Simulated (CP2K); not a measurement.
**TaF5 (tantalum pentafluoride) at PBE/TZV2P-MOLOPT-PBE-GTH (core potential)**

Aim: the energy change on altering one bond length of TaF5 (tantalum pentafluoride) at PBE/TZV2P-MOLOPT-PBE-GTH (core potential), from 2 runs. 

The results are computed with CP2K 2026.2.

1 further run of the same task is left out (set aside as unsound or not needed).

## (1) The system as given

TaF5: 6 atoms, total charge 0, spin state singlet. As SMILES, `F[Ta](F)(F)(F)F`. The shape is that of a PBE0-D4/def2-TZVP optimisation.

Bond lengths: F1–Ta2 1.876 Å, Ta2–F3 1.846 Å, Ta2–F4 1.846 Å, Ta2–F5 1.876 Å, Ta2–F6 1.846 Å. Angles: F1–Ta2–F3 90.0°, F1–Ta2–F4 90.0°, F1–Ta2–F5 180.0°, F1–Ta2–F6 90.0°, F3–Ta2–F4 120.0°, F3–Ta2–F5 90.0°, F3–Ta2–F6 120.0°, F4–Ta2–F5 90.0°, F4–Ta2–F6 120.0°, F5–Ta2–F6 90.0°.

## (2) The energy at PBE/TZV2P-MOLOPT-PBE-GTH (core potential)

mol.inp

```
&FORCE_EVAL
   METHOD Quickstep
   &DFT
      BASIS_SET_FILE_NAME BASIS_MOLOPT_UZH
      POTENTIAL_FILE_NAME POTENTIAL_UZH
      CHARGE 0
      MULTIPLICITY 1
      ! Quickstep
      &QS
         METHOD GPW
         EPS_DEFAULT 1.0E-10
      &END
      ! real-space grids
      &MGRID
         CUTOFF 400
         REL_CUTOFF 50
         NGRIDS 4
      &END
      &POISSON
         PERIODIC NONE
         POISSON_SOLVER MULTIPOLE
      &END
      &SCF
         SCF_GUESS ATOMIC
         EPS_SCF 1.0E-06
         MAX_SCF 30
         &OT ON
            MINIMIZER DIIS
            PRECONDITIONER FULL_ALL
         &END
         &OUTER_SCF
            EPS_SCF 1.0E-06
            MAX_SCF 10
         &END
      &END
      &XC
         &XC_FUNCTIONAL PBE
         &END
      &END
      ! extra output
      &PRINT
         &MOMENTS
            PERIODIC F
            REFERENCE COM
            MAX_MOMENT 1
         &END
         &MO_CUBES
            NLUMO 5
            NHOMO -1
            WRITE_CUBE F
         &END
         &HIRSHFELD OFF
         &END
      &END
   &END
   &SUBSYS
      &CELL
         ABC [angstrom] 9.6 9.6 9.7
         PERIODIC NONE
      &END
      &COORD
         F     -1.030170    -1.289830     0.890600
         Ta     0.000080    -0.000050     0.000020
         F      1.542230    -0.861760     0.535750
         F     -0.806180    -0.458120    -1.596180
         F      1.030090     1.290020    -0.890420
         F     -0.736030     1.319740     1.060250
      &END
      &TOPOLOGY
         &CENTER_COORDINATES
         &END
      &END
      &KIND F
         BASIS_SET TZV2P-MOLOPT-PBE-GTH-q7
         POTENTIAL GTH-PBE-q7
      &END
      &KIND Ta
         BASIS_SET TZV2P-MOLOPT-PBE-GTH-q13
         POTENTIAL GTH-PBE-q13
      &END
   &END
&END
&GLOBAL
   PROJECT mol
   RUN_TYPE ENERGY
   PRINT_LEVEL MEDIUM
&END
```

On the command line:

```
$ OMP_NUM_THREADS=1 cp2k.psmp mol.inp > mol.out
```

Output:

```text
CP2K| version string:                                       CP2K version 2026.2
[...]
 GLOBAL| Method name                                                        CP2K
[...]
 GLOBAL| Run type                                                         ENERGY
[...]
 DFT| Spin restricted Kohn-Sham (RKS) calculation                            RKS
 DFT| Multiplicity                                                             1
[...]
 DFT| Charge                                                                   0
[...]
 FUNCTIONAL| PBE:
 QS| Method:                                                                 GPW
[...]
 QS| Density cutoff [a.u.]:                                                200.0
[...]
 QS| Relative density cutoff [a.u.]:                                        25.0
[...]
                             - Atoms:                                          6
[...]
                             - Spherical basis functions:                    187
[...]
 Number of electrons:                                                         48
[...]
     1 OT DIIS     0.15E+00    2.0     0.10718434      -176.3020548206 -1.76E+02
[...]
    25 OT DIIS     0.15E+00    2.0     0.00000084      -179.6996493254 -1.86E-10
  *** SCF run converged in    25 steps ***
[...]
  Overlap energy of the core charge distribution:               0.00000037620421
  Self energy of the core charge distribution:               -408.40286599432926
  Core Hamiltonian energy:                                    109.07155062658401
  Hartree energy:                                             149.76798388592019
  Exchange-correlation energy:                                -30.13631821974978
  Total energy:                                              -179.69964932537061
[...]
                     Mulliken Population Analysis
 #  Atom  Element  Kind  Atomic population                           Net charge
       1     F        1          7.406337                             -0.406337
       2     Ta       2         11.041216                              1.958784
       3     F        1          7.382171                             -0.382171
       4     F        1          7.382094                             -0.382094
       5     F        1          7.405871                             -0.405871
       6     F        1          7.382311                             -0.382311
 # Total charge                             48.000000                  0.000000
[...]
  Dipole moment [Debye]
    X=  0.7985977E-03 Y=  0.3626062E-03 Z= -0.3252389E-02  Total=      0.0033686
[...]
 HOMO - LUMO gap [eV] :    6.903444
 ENERGY| Total FORCE_EVAL ( QS ) energy [hartree]           -179.699649325370615
[...]
```

Run time: 54 s. Hardware: 1 thread of Intel Xeon at 2.70GHz, shared host; peak memory 0.78 GiB.

## (3) The distorted shape at the same level

molecule.xyz

```xyz
6

F     -0.385167    -0.923377     2.167551
Ta     0.645083     0.366403     1.276971
F      2.187233    -0.495307     1.812701
F     -0.806180    -0.458120    -1.596180
F      1.675093     1.656473     0.386531
F     -0.091027     1.686193     2.337201
```

job.inp

```
&GLOBAL
  PROJECT job
  RUN_TYPE ENERGY
  PRINT_LEVEL MEDIUM
&END GLOBAL

&FORCE_EVAL
  METHOD Quickstep
  &DFT
    BASIS_SET_FILE_NAME BASIS_MOLOPT_UZH
    POTENTIAL_FILE_NAME POTENTIAL_UZH
    # Quickstep
    &QS
      METHOD GPW
      EPS_DEFAULT 1.0E-10
    &END QS
    # real-space grids
    &MGRID
      CUTOFF 400
      REL_CUTOFF 50
      NGRIDS 4
    &END MGRID
    # no periodic images
    &POISSON
      PERIODIC NONE
      POISSON_SOLVER MULTIPOLE
    &END POISSON
    &SCF
      SCF_GUESS ATOMIC
      EPS_SCF 1.0E-06
      MAX_SCF 50
      &OT
        MINIMIZER DIIS
        PRECONDITIONER FULL_SINGLE_INVERSE
      &END OT
      &OUTER_SCF
        EPS_SCF 1.0E-06
        MAX_SCF 10
      &END OUTER_SCF
    &END SCF
    &XC
      &XC_FUNCTIONAL PBE
      &END XC_FUNCTIONAL
    &END XC
    # extra output
    &PRINT
      &MOMENTS
        PERIODIC F
        REFERENCE COM
        MAX_MOMENT 1
      &END MOMENTS
      &MO_CUBES
        NLUMO 1
        NHOMO -1
        WRITE_CUBE F
      &END MO_CUBES
      &HIRSHFELD OFF
      &END HIRSHFELD
    &END PRINT
  &END DFT
  # structure
  &SUBSYS
    # vacuum box
    &CELL
      ABC 10 9.6 10.9
      PERIODIC NONE
    &END CELL
    &TOPOLOGY
      COORD_FILE_NAME molecule.xyz
      COORD_FILE_FORMAT XYZ
      &CENTER_COORDINATES
      &END CENTER_COORDINATES
    &END TOPOLOGY
    &KIND F
      BASIS_SET TZV2P-MOLOPT-PBE-GTH-q7
      POTENTIAL GTH-PBE-q7
    &END KIND
    &KIND Ta
      BASIS_SET TZV2P-MOLOPT-PBE-GTH-q13
      POTENTIAL GTH-PBE-q13
    &END KIND
  &END SUBSYS
&END FORCE_EVAL
```

On the command line:

```
$ OMP_NUM_THREADS=1 cp2k.psmp -i job.inp > job.out 2>&1
```

Output:

```text
CP2K| version string:                                       CP2K version 2026.2
[...]
 GLOBAL| Method name                                                        CP2K
[...]
 GLOBAL| Run type                                                         ENERGY
[...]
 DFT| Spin restricted Kohn-Sham (RKS) calculation                            RKS
 DFT| Multiplicity                                                             1
[...]
 DFT| Charge                                                                   0
[...]
 FUNCTIONAL| PBE:
 QS| Method:                                                                 GPW
[...]
 QS| Density cutoff [a.u.]:                                                200.0
[...]
 QS| Relative density cutoff [a.u.]:                                        25.0
[...]
                             - Atoms:                                          6
[...]
                             - Spherical basis functions:                    187
[...]
 Number of electrons:                                                         48
[...]
     1 OT DIIS     0.80E-01    2.1     0.10080682      -176.4128218397 -1.76E+02
[...]
    45 OT DIIS     0.80E-01    2.7     0.00000089      -179.5138968344 -6.26E-11
  *** SCF run converged in    45 steps ***
[...]
  Overlap energy of the core charge distribution:               0.00000028448825
  Self energy of the core charge distribution:               -408.40286599432926
  Core Hamiltonian energy:                                    108.51348791389567
  Hartree energy:                                             150.31016463297934
  Exchange-correlation energy:                                -29.93468367141973
  Total energy:                                              -179.51389683438572
[...]
                     Mulliken Population Analysis
 #  Atom  Element  Kind  Atomic population                           Net charge
       1     F        1          7.372452                             -0.372452
       2     Ta       2         11.082466                              1.917534
       3     F        1          7.333040                             -0.333040
       4     F        1          7.507555                             -0.507555
       5     F        1          7.371431                             -0.371431
       6     F        1          7.333056                             -0.333056
 # Total charge                             48.000000                 -0.000000
[...]
  Dipole moment [Debye]
    X=  0.2426861E+01 Y=  0.1373981E+01 Z=  0.4782222E+01  Total=      5.5359843
[...]
 HOMO - LUMO gap [eV] :    0.603461
 ENERGY| Total FORCE_EVAL ( QS ) energy [hartree]           -179.513896834385719
[...]
```

Wall time 4 min (1 thread of Intel Xeon at 2.70GHz, shared host); peak memory 0.87 GiB.

## (4) Summary of results

At PBE/TZV2P-MOLOPT-PBE-GTH (core potential):

| quantity | value |
| --- | --- |
| first shape: total energy | -179.69965 Eh |
| first shape: dipole moment | 0.00 D |
| first shape: HOMO energy | -10.18 eV |
| first shape: LUMO energy | -3.28 eV |
| first shape: HOMO–LUMO gap | 6.90 eV |
| distorted shape: total energy | -179.51390 Eh |
| distorted shape: dipole moment | 5.54 D |
| distorted shape: HOMO energy | -6.61 eV |
| distorted shape: LUMO energy | -6.01 eV |
| distorted shape: HOMO–LUMO gap | 0.60 eV |
| energy change with the Ta2–F4 bond stretched from 1.846 to 3.323 Å | 5.055 eV |

In words: One bond (distorted shape) is far stretched, which a spin-restricted single reference describes badly; a broken-symmetry solution may lie lower. With the Ta2–F4 bond stretched from 1.846 to 3.323 Å the energy rises by 5.05 eV (488 kJ/mol). The first shape isn't relaxed at this level, so the change isn't measured from a minimum. A restricted reference can't describe the breaking bond well at this length.
